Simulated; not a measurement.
# Si46Bi2C48: the cost of one run

All numbers are computed with an electronic-structure code (PAW, plane waves).

## 1. Starting point

96 atoms (46 Si, 2 Bi, 48 C); a = 9.234 Å, b = 10.663 Å, c = 10.076 Å, α = 90.00°, β = 90.00°, γ = 90.00°. All atoms were shaken off their sites by about 0.02 Å along each axis. Defect site 1: (0.333, 0.500, 0.500). Defect site 2: (0.000, 0.000, 1.000).

The runs, in order: (2) PBEsol relaxation at the single k point (¼, ¼, ¼), on 1 × NVIDIA H100 80GB HBM3 with 4 threads of AMD EPYC 7R13; (3) HSE06 single point at the single k point (¼, ¼, ¼), on 1 × NVIDIA H100 80GB HBM3 with 4 threads of AMD EPYC 7R13; (4) r²SCAN single point at the single k point (¼, ¼, ¼), on 1 × NVIDIA H100 80GB HBM3 with 4 threads of AMD EPYC 7R13.

## 2. Relaxation of the positions (PBEsol)

File in.yaml:

```yaml
crystal:
  lattice:
    - [9.234204, 0.000000, 0.000000]
    - [0.000000, 10.662740, 0.000000]
    - [0.000000, 0.000000, 10.075947]
  atoms:
    - { symbol: Si, position: [0.998237, 0.998966, 0.498846] }
    - { symbol: Si, position: [0.332958, 0.001659, 0.498621] }
    - { symbol: Si, position: [0.166585, 0.248959, 0.497925] }
    - { symbol: Si, position: [0.997424, 0.499903, 0.502539] }
    - { symbol: Si, position: [0.670148, 0.003129, 0.500371] }
    - { symbol: Si, position: [0.497557, 0.250929, 0.499642] }
    - { symbol: Si, position: [0.171653, 0.751877, 0.495526] }
    - { symbol: Si, position: [0.832127, 0.249369, 0.501417] }
    - { symbol: Si, position: [0.664711, 0.503361, 0.503274] }
    - { symbol: Si, position: [0.501531, 0.749459, 0.499627] }
    - { symbol: Si, position: [0.835291, 0.751789, 0.501254] }
    - { symbol: Si, position: [0.997899, 0.164587, 0.250087] }
    - { symbol: Si, position: [0.332677, 0.167065, 0.251534] }
    - { symbol: Si, position: [0.168641, 0.416243, 0.250442] }
    - { symbol: Si, position: [0.001363, 0.663293, 0.249552] }
    - { symbol: Si, position: [0.668230, 0.166663, 0.249019] }
    - { symbol: Si, position: [0.497795, 0.418409, 0.250178] }
    - { symbol: Si, position: [0.334871, 0.666154, 0.247854] }
    - { symbol: Si, position: [0.164249, 0.917254, 0.248316] }
    - { symbol: Si, position: [0.833043, 0.416481, 0.252725] }
    - { symbol: Si, position: [0.666315, 0.665440, 0.248510] }
    - { symbol: Si, position: [0.502988, 0.914371, 0.250912] }
    - { symbol: Si, position: [0.833890, 0.915892, 0.245116] }
    - { symbol: Si, position: [0.166121, 0.079199, 0.747891] }
    - { symbol: Si, position: [0.001024, 0.330595, 0.749547] }
    - { symbol: Si, position: [0.499757, 0.081674, 0.748301] }
    - { symbol: Si, position: [0.329874, 0.336718, 0.749840] }
    - { symbol: Si, position: [0.165980, 0.581345, 0.748178] }
    - { symbol: Si, position: [0.002503, 0.834582, 0.751765] }
    - { symbol: Si, position: [0.833199, 0.085049, 0.748937] }
    - { symbol: Si, position: [0.661851, 0.332292, 0.751038] }
    - { symbol: Si, position: [0.500359, 0.582158, 0.749936] }
    - { symbol: Si, position: [0.332007, 0.836314, 0.752873] }
    - { symbol: Si, position: [0.838602, 0.584349, 0.749694] }
    - { symbol: Si, position: [0.666058, 0.833711, 0.750261] }
    - { symbol: Si, position: [0.335666, 0.001200, 0.996987] }
    - { symbol: Si, position: [0.163210, 0.249081, 0.997605] }
    - { symbol: Si, position: [0.000586, 0.500159, 0.000983] }
    - { symbol: Si, position: [0.665374, 0.997324, 0.996351] }
    - { symbol: Si, position: [0.504490, 0.250063, 0.996368] }
    - { symbol: Si, position: [0.331837, 0.499931, 0.001233] }
    - { symbol: Si, position: [0.166842, 0.751309, 0.998313] }
    - { symbol: Si, position: [0.834074, 0.252184, 0.999819] }
    - { symbol: Si, position: [0.662922, 0.501248, 0.000442] }
    - { symbol: Si, position: [0.499779, 0.747413, 0.999350] }
    - { symbol: Si, position: [0.833250, 0.751185, 0.999146] }
    - { symbol: Bi, position: [0.331985, 0.497795, 0.496817] }
    - { symbol: Bi, position: [0.001644, 0.001240, 0.997443] }
    - { symbol: C, position: [0.001250, 0.998246, 0.190830] }
    - { symbol: C, position: [0.330381, 0.996023, 0.187204] }
    - { symbol: C, position: [0.168555, 0.246514, 0.185745] }
    - { symbol: C, position: [0.998472, 0.501649, 0.188091] }
    - { symbol: C, position: [0.670325, 0.999080, 0.186191] }
    - { symbol: C, position: [0.499795, 0.247119, 0.186123] }
    - { symbol: C, position: [0.336694, 0.498423, 0.188547] }
    - { symbol: C, position: [0.164235, 0.749015, 0.190529] }
    - { symbol: C, position: [0.832342, 0.251560, 0.186411] }
    - { symbol: C, position: [0.665592, 0.502041, 0.188624] }
    - { symbol: C, position: [0.500673, 0.747864, 0.186678] }
    - { symbol: C, position: [0.835415, 0.752215, 0.186148] }
    - { symbol: C, position: [0.002627, 0.998644, 0.683978] }
    - { symbol: C, position: [0.336413, 0.000473, 0.690884] }
    - { symbol: C, position: [0.166382, 0.249149, 0.690279] }
    - { symbol: C, position: [0.002728, 0.499881, 0.686524] }
    - { symbol: C, position: [0.670070, 0.998254, 0.684724] }
    - { symbol: C, position: [0.500526, 0.251615, 0.688242] }
    - { symbol: C, position: [0.332542, 0.502905, 0.685700] }
    - { symbol: C, position: [0.167771, 0.746509, 0.689374] }
    - { symbol: C, position: [0.833594, 0.249829, 0.689587] }
    - { symbol: C, position: [0.668819, 0.497965, 0.687116] }
    - { symbol: C, position: [0.496480, 0.751133, 0.687682] }
    - { symbol: C, position: [0.837572, 0.747991, 0.685938] }
    - { symbol: C, position: [0.999176, 0.165776, 0.438820] }
    - { symbol: C, position: [0.332802, 0.166053, 0.437821] }
    - { symbol: C, position: [0.167774, 0.417324, 0.437497] }
    - { symbol: C, position: [0.001024, 0.663751, 0.435982] }
    - { symbol: C, position: [0.667900, 0.163978, 0.433955] }
    - { symbol: C, position: [0.497257, 0.416550, 0.437520] }
    - { symbol: C, position: [0.337264, 0.667161, 0.437599] }
    - { symbol: C, position: [0.171497, 0.915732, 0.437374] }
    - { symbol: C, position: [0.833298, 0.414951, 0.439705] }
    - { symbol: C, position: [0.668468, 0.669019, 0.438309] }
    - { symbol: C, position: [0.501500, 0.918134, 0.438836] }
    - { symbol: C, position: [0.833992, 0.915850, 0.435899] }
    - { symbol: C, position: [0.165532, 0.081759, 0.937302] }
    - { symbol: C, position: [0.997871, 0.334460, 0.940482] }
    - { symbol: C, position: [0.498875, 0.086794, 0.936956] }
    - { symbol: C, position: [0.334295, 0.334158, 0.935182] }
    - { symbol: C, position: [0.166045, 0.586181, 0.938096] }
    - { symbol: C, position: [0.000495, 0.833126, 0.935762] }
    - { symbol: C, position: [0.832377, 0.081491, 0.941222] }
    - { symbol: C, position: [0.667248, 0.332473, 0.935804] }
    - { symbol: C, position: [0.497406, 0.582655, 0.935778] }
    - { symbol: C, position: [0.337080, 0.833256, 0.940635] }
    - { symbol: C, position: [0.829947, 0.582880, 0.938960] }
    - { symbol: C, position: [0.669886, 0.835728, 0.938322] }
  symmetry: { detect: false }
kpoints:
  mp_grid: { grid: [1, 1, 1], shift: [0.25, 0.25, 0.25] }
hamiltonian:
  xc: pbesol
scf:
  occupations: { method: fermi_dirac, width: 0.01 }
relax:
  f_tol: 0.03
  max_steps: 80
  escape_saddle: false
  adjacent_minimum: "off"
output:
  forces: true
  eigenvalues: true
  populations: true
```

Command:

```bash
$ dft run in.yaml --threads 4 --pin off --max-ram 61750MiB --runs-dir r --events-out ev --progress --plain --backend cuda --devices 0, --max-vram 37GiB
```

What time and memory should one allow on 1 × NVIDIA H100 80GB HBM3 with 4 threads of AMD EPYC 7R13, shared host?

About 41 s, with a peak of 1.4 GiB on the host.
